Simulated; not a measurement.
# An O vacancy in spinel ZnAl2O4, 55 atoms, charge 0

Aim: the barrier for an atom's jump, from a relaxed start and a climbing-image band; single points by other levels frame it (PBEsol and HSE06).

Method: density functional theory, PAW datasets, plane waves.

## 1. The system as built

55 atoms (8 Zn, 16 Al, 31 O); a = 8.091 Å, b = 8.091 Å, c = 8.091 Å, α = 90.00°, β = 90.00°, γ = 90.00°. All atoms were shaken off their sites by about 0.02 Å along each axis. Defect site 1: (0.486, 0.486, 0.264).

Plan of the steps: (2) PBEsol relaxation at the single k point (¼, ¼, ¼), on 1 × NVIDIA GB200 with 8 threads of Arm Neoverse-V2; (3) HSE06 single point at the single k point (¼, ¼, ¼), on 1 × NVIDIA GB200 with 8 threads of Arm Neoverse-V2; (4) PBEsol band at the single k point (¼, ¼, ¼), on 1 × NVIDIA GB200 with 8 threads of Arm Neoverse-V2; (5) HSE06 single point at the single k point (¼, ¼, ¼), on 1 × NVIDIA GB200 with 8 threads of Arm Neoverse-V2.

## 2. Relaxing the atoms with PBEsol

The input, in.yaml:

```yaml
crystal:
  lattice:
    - [8.090807, 0.000000, 0.000000]
    - [0.000000, 8.090807, 0.000000]
    - [0.000000, 0.000000, 8.090807]
  atoms:
    - { symbol: Zn, position: [0.879996, 0.373652, 0.374866] }
    - { symbol: Zn, position: [0.373065, 0.877909, 0.374166] }
    - { symbol: Zn, position: [0.373382, 0.376592, 0.878966] }
    - { symbol: Zn, position: [0.124913, 0.120998, 0.123852] }
    - { symbol: Zn, position: [0.872711, 0.874499, 0.876939] }
    - { symbol: Zn, position: [0.625212, 0.624329, 0.127393] }
    - { symbol: Zn, position: [0.628416, 0.125576, 0.625335] }
    - { symbol: Zn, position: [0.122620, 0.624040, 0.625913] }
    - { symbol: Al, position: [0.499700, 0.001410, 0.002188] }
    - { symbol: Al, position: [0.752065, 0.252143, 0.999055] }
    - { symbol: Al, position: [0.752631, 0.004161, 0.252301] }
    - { symbol: Al, position: [0.999668, 0.498309, 0.998725] }
    - { symbol: Al, position: [0.250342, 0.748591, 0.997144] }
    - { symbol: Al, position: [0.997967, 0.999326, 0.498342] }
    - { symbol: Al, position: [0.503126, 0.498016, 0.497176] }
    - { symbol: Al, position: [0.252446, 0.250393, 0.503294] }
    - { symbol: Al, position: [0.247698, 0.504356, 0.251760] }
    - { symbol: Al, position: [0.503089, 0.248213, 0.246928] }
    - { symbol: Al, position: [0.750496, 0.753569, 0.497455] }
    - { symbol: Al, position: [0.246388, 0.000879, 0.746641] }
    - { symbol: Al, position: [0.752343, 0.499246, 0.746864] }
    - { symbol: Al, position: [0.003444, 0.747427, 0.250125] }
    - { symbol: Al, position: [0.001099, 0.251160, 0.745688] }
    - { symbol: Al, position: [0.501619, 0.752629, 0.750471] }
    - { symbol: O, position: [0.515360, 0.012385, 0.230836] }
    - { symbol: O, position: [0.734146, 0.237211, 0.237825] }
    - { symbol: O, position: [0.514512, 0.240903, 0.015978] }
    - { symbol: O, position: [0.732218, 0.015763, 0.015304] }
    - { symbol: O, position: [0.009869, 0.516786, 0.238355] }
    - { symbol: O, position: [0.238334, 0.738833, 0.233185] }
    - { symbol: O, position: [0.013942, 0.741557, 0.010725] }
    - { symbol: O, position: [0.234859, 0.521956, 0.012418] }
    - { symbol: O, position: [0.015790, 0.012673, 0.731989] }
    - { symbol: O, position: [0.238997, 0.238654, 0.736163] }
    - { symbol: O, position: [0.016347, 0.232901, 0.510010] }
    - { symbol: O, position: [0.234630, 0.015841, 0.512568] }
    - { symbol: O, position: [0.266733, 0.264644, 0.265490] }
    - { symbol: O, position: [0.483044, 0.257114, 0.481954] }
    - { symbol: O, position: [0.262665, 0.483654, 0.484933] }
    - { symbol: O, position: [0.513654, 0.512943, 0.734135] }
    - { symbol: O, position: [0.733646, 0.735417, 0.736541] }
    - { symbol: O, position: [0.515758, 0.732447, 0.517220] }
    - { symbol: O, position: [0.738508, 0.514933, 0.517527] }
    - { symbol: O, position: [0.767089, 0.761621, 0.263920] }
    - { symbol: O, position: [0.982829, 0.982411, 0.262747] }
    - { symbol: O, position: [0.987319, 0.763580, 0.485205] }
    - { symbol: O, position: [0.767576, 0.987479, 0.483958] }
    - { symbol: O, position: [0.761919, 0.263462, 0.762928] }
    - { symbol: O, position: [0.986905, 0.486723, 0.763589] }
    - { symbol: O, position: [0.986492, 0.268510, 0.981475] }
    - { symbol: O, position: [0.765404, 0.485738, 0.985955] }
    - { symbol: O, position: [0.259471, 0.768041, 0.763108] }
    - { symbol: O, position: [0.487126, 0.984142, 0.762983] }
    - { symbol: O, position: [0.484029, 0.763638, 0.985799] }
    - { symbol: O, position: [0.266036, 0.985428, 0.988113] }
  symmetry: { detect: false }
kpoints:
  mp_grid: { grid: [1, 1, 1], shift: [0.25, 0.25, 0.25] }
hamiltonian:
  xc: pbesol
scf:
  occupations: { method: fermi_dirac, width: 0.01 }
relax:
  f_tol: 0.03
  max_steps: 80
  escape_saddle: false
  adjacent_minimum: "off"
output:
  forces: true
  eigenvalues: true
  populations: true
```

Run with:

```bash
$ dft run in.yaml --threads 8 --pin off --max-ram 118750MiB --runs-dir r --events-out ev --progress --plain --backend cuda --devices 0, --max-vram 170GiB
```

The log of this run was not kept. Its report gave:

```csv
item,value
plane waves,10395
k points,1
bands,220
electrons,330
SCF iterations of the last step,7
free energy (eV),-52091.8883
E at zero smearing (eV),-52091.8883
Fermi energy (eV),10.484
largest force (eV/Å),0.019 on atom 37
```

It took 3.1 s on 1 × NVIDIA GB200 with 8 threads of Arm Neoverse-V2, shared host; peak host memory 1.7 GiB.

Step by step:

| accepted step | energy change (eV) | largest force component (eV/Å) | SCF cycles |
| --- | --- | --- | --- |
| 1 | 0.000 | 0.994 | 6 |
| 2 | -0.584 | 0.756 | 6 |
| 3 | -0.922 | 0.349 | 6 |
| 4 | -0.986 | 0.068 | 6 |
| 5 | -0.987 | 0.014 | 7 |

Largest shifts, less the median shift:

```
atom  shift (Å)      dx      dy      dz
 Zn6      0.451  -0.270  -0.265   0.245
 O38      0.115   0.056   0.099  -0.015
 O39      0.084   0.057   0.048  -0.039
Al11      0.083  -0.025  -0.073  -0.031
 O27      0.067   0.001  -0.062  -0.027
Al22      0.067  -0.064   0.014  -0.014
 Zn1      0.065  -0.063   0.011  -0.005
Al21      0.064  -0.023   0.015   0.058
```

Distances from the vacant site:

```csv
atom,before (Å),after (Å),own shift (Å)
Zn6,1.933,1.491,0.442
Al15,1.895,1.943,0.065
Al17,1.937,1.945,0.047
Al18,1.934,1.945,0.013
O38,2.558,2.469,0.123
O39,2.543,2.470,0.093
O37,2.522,2.471,0.070
O43,2.904,2.888,0.017
```

Top filled level 8.763 eV, lowest empty level 12.204 eV: 3.44 eV apart at the single k point (¼, ¼, ¼).

## 3. HSE06 single point

The input, in.yaml:

```yaml
crystal:
  lattice:
    - [8.090807, 0.000000, 0.000000]
    - [0.000000, 8.090807, 0.000000]
    - [0.000000, 0.000000, 8.090807]
  atoms:
    - { symbol: Zn, position: [0.872556, 0.375903, 0.373709] }
    - { symbol: Zn, position: [0.375766, 0.872620, 0.373733] }
    - { symbol: Zn, position: [0.375796, 0.375902, 0.877047] }
    - { symbol: Zn, position: [0.126400, 0.126497, 0.123472] }
    - { symbol: Zn, position: [0.875624, 0.875708, 0.873717] }
    - { symbol: Zn, position: [0.592301, 0.592442, 0.157152] }
    - { symbol: Zn, position: [0.626205, 0.126402, 0.623745] }
    - { symbol: Zn, position: [0.126319, 0.626303, 0.623728] }
    - { symbol: Al, position: [0.501879, 0.996181, 0.999829] }
    - { symbol: Al, position: [0.751168, 0.250711, 0.998552] }
    - { symbol: Al, position: [0.749982, 0.996033, 0.247851] }
    - { symbol: Al, position: [0.996093, 0.501959, 0.999823] }
    - { symbol: Al, position: [0.250587, 0.751268, 0.998552] }
    - { symbol: Al, position: [0.001505, 0.001601, 0.497785] }
    - { symbol: Al, position: [0.503676, 0.503766, 0.502793] }
    - { symbol: Al, position: [0.252512, 0.252596, 0.497210] }
    - { symbol: Al, position: [0.247030, 0.503744, 0.246045] }
    - { symbol: Al, position: [0.503623, 0.247007, 0.246059] }
    - { symbol: Al, position: [0.751211, 0.751321, 0.499014] }
    - { symbol: Al, position: [0.251824, 0.001596, 0.748191] }
    - { symbol: Al, position: [0.749920, 0.501967, 0.753489] }
    - { symbol: Al, position: [0.995933, 0.750051, 0.247857] }
    - { symbol: Al, position: [0.001506, 0.251911, 0.748174] }
    - { symbol: Al, position: [0.501869, 0.750017, 0.753493] }
    - { symbol: O, position: [0.514013, 0.013634, 0.235843] }
    - { symbol: O, position: [0.737637, 0.234202, 0.234775] }
    - { symbol: O, position: [0.514993, 0.234163, 0.012091] }
    - { symbol: O, position: [0.737193, 0.014206, 0.012596] }
    - { symbol: O, position: [0.013601, 0.514102, 0.235843] }
    - { symbol: O, position: [0.234079, 0.737767, 0.234759] }
    - { symbol: O, position: [0.014091, 0.737286, 0.012603] }
    - { symbol: O, position: [0.234036, 0.515099, 0.012062] }
    - { symbol: O, position: [0.015807, 0.015897, 0.734016] }
    - { symbol: O, position: [0.238786, 0.238865, 0.732856] }
    - { symbol: O, position: [0.016849, 0.239017, 0.510840] }
    - { symbol: O, position: [0.238939, 0.016938, 0.510858] }
    - { symbol: O, position: [0.270147, 0.270231, 0.259813] }
    - { symbol: O, position: [0.490407, 0.270211, 0.479532] }
    - { symbol: O, position: [0.270123, 0.490518, 0.479529] }
    - { symbol: O, position: [0.513958, 0.514059, 0.736242] }
    - { symbol: O, position: [0.736959, 0.737069, 0.735464] }
    - { symbol: O, position: [0.514989, 0.737754, 0.515547] }
    - { symbol: O, position: [0.737657, 0.515079, 0.515549] }
    - { symbol: O, position: [0.760994, 0.761073, 0.263399] }
    - { symbol: O, position: [0.986732, 0.986833, 0.261838] }
    - { symbol: O, position: [0.987417, 0.765156, 0.484919] }
    - { symbol: O, position: [0.765046, 0.987515, 0.484907] }
    - { symbol: O, position: [0.765261, 0.264986, 0.762347] }
    - { symbol: O, position: [0.986452, 0.487770, 0.763085] }
    - { symbol: O, position: [0.987390, 0.264817, 0.984612] }
    - { symbol: O, position: [0.760980, 0.486634, 0.988734] }
    - { symbol: O, position: [0.264879, 0.765369, 0.762352] }
    - { symbol: O, position: [0.487684, 0.986538, 0.763111] }
    - { symbol: O, position: [0.486514, 0.761031, 0.988763] }
    - { symbol: O, position: [0.264744, 0.987487, 0.984618] }
  symmetry: { detect: false }
kpoints:
  mp_grid: { grid: [1, 1, 1], shift: [0.25, 0.25, 0.25] }
hamiltonian:
  xc: hse06
scf:
  occupations: { method: fermi_dirac, width: 0.01 }
output:
  forces: true
  eigenvalues: true
  populations: true
  eigenstates: { kpoints: [[0.25, 0.25, 0.25]], e_range: [-6.0, 6.0], localisation: true }
```

Run with:

```bash
$ dft run in.yaml --threads 8 --pin off --max-ram 118750MiB --runs-dir r --events-out ev --progress --plain --backend cuda --devices 0, --max-vram 170GiB
```

Only the run's report was kept, not its log:

```
                   item             value
            plane waves             10395
               k points                 1
                  bands               220
              electrons               330
         SCF iterations                15
   outer exchange loops                 2
       free energy (eV)       -52810.8615
E at zero smearing (eV)       -52810.8615
      Fermi energy (eV)            10.604
   largest force (eV/Å)  0.238 on atom 45
```

It took 6.5 s on 1 × NVIDIA GB200 with 8 threads of Arm Neoverse-V2, shared host; peak host memory 2.4 GiB.

Top filled level 8.250 eV, lowest empty level 12.959 eV: 4.71 eV apart at the single k point (¼, ¼, ¼).

The states next to the gap (eigenstates.tsv), from the top filled level:

```csv
level (eV),spin,filling,atoms sharing it,main element,its share,largest atom
0.00,both,2.00,7.5,O,0.36,Zn6 (0.31)
4.71,both,0.00,42.7,O,0.54,–
```

The largest force by HSE06 is 0.24 eV/Å, on O45: the geometry is not this level's minimum.

## 4. Elastic band between the two sites

in.yaml: that of step 3 with these lines changed.

```diff
@@ -65,9 +65,65 @@
 hamiltonian:
-  xc: hse06
+  xc: pbesol
 scf:
   occupations: { method: fermi_dirac, width: 0.01 }
-output:
-  forces: true
-  eigenvalues: true
-  populations: true
-  eigenstates: { kpoints: [[0.25, 0.25, 0.25]], e_range: [-6.0, 6.0], localisation: true }
+neb:
+  images: 5
+  f_tol: 0.06
+  max_iterations: 90
+  relax_end_points: true
+  final_atoms:
+    - { symbol: Zn, position: [0.872556, 0.375903, 0.373709] }
+    - { symbol: Zn, position: [0.375766, 0.872620, 0.373733] }
+    - { symbol: Zn, position: [0.375796, 0.375902, 0.877047] }
+    - { symbol: Zn, position: [0.126400, 0.126497, 0.123472] }
+    - { symbol: Zn, position: [0.875624, 0.875708, 0.873717] }
+    - { symbol: Zn, position: [0.592301, 0.592442, 0.157152] }
+    - { symbol: Zn, position: [0.626205, 0.126402, 0.623745] }
+    - { symbol: Zn, position: [0.126319, 0.626303, 0.623728] }
+    - { symbol: Al, position: [0.501879, 0.996181, 0.999829] }
+    - { symbol: Al, position: [0.751168, 0.250711, 0.998552] }
+    - { symbol: Al, position: [0.749982, 0.996033, 0.247851] }
+    - { symbol: Al, position: [0.996093, 0.501959, 0.999823] }
+    - { symbol: Al, position: [0.250587, 0.751268, 0.998552] }
+    - { symbol: Al, position: [0.001505, 0.001601, 0.497785] }
+    - { symbol: Al, position: [0.503676, 0.503766, 0.502793] }
+    - { symbol: Al, position: [0.252512, 0.252596, 0.497210] }
+    - { symbol: Al, position: [0.247030, 0.503744, 0.246045] }
+    - { symbol: Al, position: [0.503623, 0.247007, 0.246059] }
+    - { symbol: Al, position: [0.751211, 0.751321, 0.499014] }
+    - { symbol: Al, position: [0.251824, 0.001596, 0.748191] }
+    - { symbol: Al, position: [0.749920, 0.501967, 0.753489] }
+    - { symbol: Al, position: [0.995933, 0.750051, 0.247857] }
+    - { symbol: Al, position: [0.001506, 0.251911, 0.748174] }
+    - { symbol: Al, position: [0.501869, 0.750017, 0.753493] }
+    - { symbol: O, position: [0.514013, 0.013634, 0.235843] }
+    - { symbol: O, position: [0.737637, 0.234202, 0.234775] }
+    - { symbol: O, position: [0.514993, 0.234163, 0.012091] }
+    - { symbol: O, position: [0.737193, 0.014206, 0.012596] }
+    - { symbol: O, position: [0.013601, 0.514102, 0.235843] }
+    - { symbol: O, position: [0.234079, 0.737767, 0.234759] }
+    - { symbol: O, position: [0.014091, 0.737286, 0.012603] }
+    - { symbol: O, position: [0.234036, 0.515099, 0.012062] }
+    - { symbol: O, position: [0.015807, 0.015897, 0.734016] }
+    - { symbol: O, position: [0.238786, 0.238865, 0.732856] }
+    - { symbol: O, position: [0.016849, 0.239017, 0.510840] }
+    - { symbol: O, position: [0.238939, 0.016938, 0.510858] }
+    - { symbol: O, position: [0.270147, 0.270231, 0.259813] }
+    - { symbol: O, position: [0.490407, 0.270211, 0.479532] }
+    - { symbol: O, position: [0.270123, 0.490518, 0.479529] }
+    - { symbol: O, position: [0.513958, 0.514059, 0.736242] }
+    - { symbol: O, position: [0.736959, 0.737069, 0.735464] }
+    - { symbol: O, position: [0.514989, 0.737754, 0.515547] }
+    - { symbol: O, position: [0.486100, 0.486100, 0.263900] }
+    - { symbol: O, position: [0.760994, 0.761073, 0.263399] }
+    - { symbol: O, position: [0.986732, 0.986833, 0.261838] }
+    - { symbol: O, position: [0.987417, 0.765156, 0.484919] }
+    - { symbol: O, position: [0.765046, 0.987515, 0.484907] }
+    - { symbol: O, position: [0.765261, 0.264986, 0.762347] }
+    - { symbol: O, position: [0.986452, 0.487770, 0.763085] }
+    - { symbol: O, position: [0.987390, 0.264817, 0.984612] }
+    - { symbol: O, position: [0.760980, 0.486634, 0.988734] }
+    - { symbol: O, position: [0.264879, 0.765369, 0.762352] }
+    - { symbol: O, position: [0.487684, 0.986538, 0.763111] }
+    - { symbol: O, position: [0.486514, 0.761031, 0.988763] }
+    - { symbol: O, position: [0.264744, 0.987487, 0.984618] }
```

Run with:

```bash
$ dft run in.yaml --threads 8 --pin off --max-ram 118750MiB --runs-dir r --events-out ev --progress --plain --backend cuda --devices 0, --max-vram 170GiB
```

From the report of the run (the log itself wasn't saved):

| item | value |
| --- | --- |
| plane waves | 10395 |
| k points | 1 |
| bands | 220 |
| electrons | 330 |
| SCF iterations of the last step | 6 |
| free energy (eV) | -52088.2854 |
| E at zero smearing (eV) | -52088.2854 |
| Fermi energy (eV) | 10.873 |
| largest force (eV/Å) | 0.009 on atom 11 |

It took 19 s on 1 × NVIDIA GB200 with 8 threads of Arm Neoverse-V2, shared host; peak host memory 2.1 GiB.

Images of the final band:

```csv
image,path (Å),energy (eV),O43: x,y,z (Å)
0,0.00,0.000,5.968,4.167,4.171
1,0.56,0.754,5.756,4.212,3.734
2,1.11,2.289,5.498,4.177,3.271
3,1.67,3.603,5.192,4.048,2.896
4,2.22,2.289,4.817,3.920,2.590
5,2.78,0.753,4.354,3.885,2.333
6,3.33,0.000,3.917,3.929,2.121
```

At the highest image the nearest atoms to O43 are Al15 at 1.76 Å, Zn6 at 1.98 Å, Zn1 at 1.98 Å, Al18 at 2.47 Å, Al19 at 2.47 Å.

The barrier read from these images is 3.60 eV, at the single k point (¼, ¼, ¼) in a cell of 55 atoms.

## 5. Single point with HSE06

The input, in.yaml:

```yaml
crystal:
  lattice:
    - [8.090807, 0.000000, 0.000000]
    - [0.000000, 8.090807, 0.000000]
    - [0.000000, 0.000000, 8.090807]
  atoms:
    - { symbol: Zn, position: [0.857638, 0.390783, 0.393189] }
    - { symbol: Zn, position: [0.374797, 0.873175, 0.373669] }
    - { symbol: Zn, position: [0.375660, 0.373025, 0.880379] }
    - { symbol: Zn, position: [0.128634, 0.127242, 0.124388] }
    - { symbol: Zn, position: [0.875295, 0.873497, 0.871050] }
    - { symbol: Zn, position: [0.606493, 0.609956, 0.142045] }
    - { symbol: Zn, position: [0.626013, 0.127564, 0.624886] }
    - { symbol: Zn, position: [0.119304, 0.627714, 0.624023] }
    - { symbol: Al, position: [0.501931, 0.998747, 0.000549] }
    - { symbol: Al, position: [0.753373, 0.248524, 0.002378] }
    - { symbol: Al, position: [0.754450, 0.000370, 0.245233] }
    - { symbol: Al, position: [0.997405, 0.500369, 0.002278] }
    - { symbol: Al, position: [0.250338, 0.750370, 0.998093] }
    - { symbol: Al, position: [0.999134, 0.001993, 0.497752] }
    - { symbol: Al, position: [0.487848, 0.500369, 0.511835] }
    - { symbol: Al, position: [0.247737, 0.248571, 0.497551] }
    - { symbol: Al, position: [0.238273, 0.501224, 0.246228] }
    - { symbol: Al, position: [0.509817, 0.245514, 0.254224] }
    - { symbol: Al, position: [0.745459, 0.755225, 0.489865] }
    - { symbol: Al, position: [0.251143, 0.000370, 0.748541] }
    - { symbol: Al, position: [0.753456, 0.499515, 0.761409] }
    - { symbol: Al, position: [0.997305, 0.752215, 0.246311] }
    - { symbol: Al, position: [0.001590, 0.250369, 0.749344] }
    - { symbol: Al, position: [0.502132, 0.752167, 0.751946] }
    - { symbol: O, position: [0.514640, 0.012587, 0.236051] }
    - { symbol: O, position: [0.743159, 0.228119, 0.234544] }
    - { symbol: O, position: [0.516996, 0.235974, 0.016349] }
    - { symbol: O, position: [0.737158, 0.012649, 0.008536] }
    - { symbol: O, position: [0.009562, 0.514286, 0.236708] }
    - { symbol: O, position: [0.234810, 0.736288, 0.234199] }
    - { symbol: O, position: [0.014359, 0.736898, 0.011241] }
    - { symbol: O, position: [0.233261, 0.514447, 0.012293] }
    - { symbol: O, position: [0.014926, 0.014369, 0.734230] }
    - { symbol: O, position: [0.237547, 0.237515, 0.734873] }
    - { symbol: O, position: [0.013926, 0.239023, 0.511827] }
    - { symbol: O, position: [0.235560, 0.014128, 0.511924] }
    - { symbol: O, position: [0.271917, 0.270851, 0.260338] }
    - { symbol: O, position: [0.479864, 0.262665, 0.487060] }
    - { symbol: O, position: [0.264048, 0.490218, 0.479939] }
    - { symbol: O, position: [0.519744, 0.510521, 0.735635] }
    - { symbol: O, position: [0.739345, 0.729888, 0.727766] }
    - { symbol: O, position: [0.512624, 0.738073, 0.519818] }
    - { symbol: O, position: [0.641769, 0.500370, 0.357913] }
    - { symbol: O, position: [0.765140, 0.772621, 0.256523] }
    - { symbol: O, position: [0.991148, 0.988090, 0.262526] }
    - { symbol: O, position: [0.983334, 0.764765, 0.482688] }
    - { symbol: O, position: [0.763633, 0.988151, 0.485043] }
    - { symbol: O, position: [0.765484, 0.264451, 0.764873] }
    - { symbol: O, position: [0.987390, 0.486292, 0.766421] }
    - { symbol: O, position: [0.988443, 0.263841, 0.985324] }
    - { symbol: O, position: [0.762975, 0.486453, 0.990120] }
    - { symbol: O, position: [0.264810, 0.763224, 0.762136] }
    - { symbol: O, position: [0.487758, 0.986611, 0.764123] }
    - { symbol: O, position: [0.487856, 0.761717, 0.985756] }
    - { symbol: O, position: [0.265453, 0.986370, 0.984757] }
  symmetry: { detect: false }
kpoints:
  mp_grid: { grid: [1, 1, 1], shift: [0.25, 0.25, 0.25] }
hamiltonian:
  xc: hse06
scf:
  occupations: { method: fermi_dirac, width: 0.01 }
output:
  forces: true
  eigenvalues: true
  populations: true
  eigenstates: { kpoints: [[0.25, 0.25, 0.25]], e_range: [-6.0, 6.0], localisation: true }
```

Run with:

```bash
$ dft run in.yaml --threads 8 --pin off --max-ram 118750MiB --runs-dir r --events-out ev --progress --plain --backend cuda --devices 0, --max-vram 170GiB
```

Only the run's report was kept, not its log:

```csv
item,value
plane waves,10395
k points,1
bands,220
electrons,330
SCF iterations,23
outer exchange loops,3
free energy (eV),-52806.7191
E at zero smearing (eV),-52806.7191
Fermi energy (eV),11.036
largest force (eV/Å),0.444 on atom 43
```

Wall time 7.9 s (1 × NVIDIA GB200 with 8 threads of Arm Neoverse-V2, shared host); peak host memory 2.4 GiB.

The program warns that the k points sampled are too few to trust the gap.

Top filled level 10.260 eV, lowest empty level 11.811 eV: 1.55 eV apart at the single k point (¼, ¼, ¼).

The states next to the gap (eigenstates.tsv), from the top filled level:

```
level (eV)  spin  filling  atoms sharing it  main element  its share  largest atom
      0.00  both     2.00              16.9             O       0.42    Zn1 (0.12)
      1.55  both     0.00              15.0             O       0.47    O43 (0.15)
```

## 6. Summary of results

| level | time | top filled to lowest empty (eV) |
| --- | --- | --- |
| PBEsol, relaxation | 3.1 s (GPU) | 3.44 |
| HSE06 | 6.5 s (GPU) | 4.71 |
| HSE06, at the band's top | 7.9 s (GPU) | 1.55 |

```
                   quantity                             value
                 relaxation  5 recorded steps, 0.99 eV gained
              largest shift                      0.45 Å (Zn6)
barrier forwards, backwards                     3.60, 3.60 eV
                       jump                       O by 2.91 Å
            band iterations                                 9
    top less start by HSE06                           4.14 eV
```

Relaxation gains 0.99 eV, with shifts up to 0.45 Å (Zn6). The PBEsol barrier is 3.60 eV forwards and 3.60 eV back, about 139 times kT at 300 K. The cell's size and k points aren't converged for it. The top is a first-order saddle. On the same two geometries HSE06 gives 4.14 eV. At the same k points, PBEsol gives a spacing 1.27 eV smaller than the 4.71 eV of HSE06. In a defect cell this spacing can involve defect levels, so it need not be the gap.
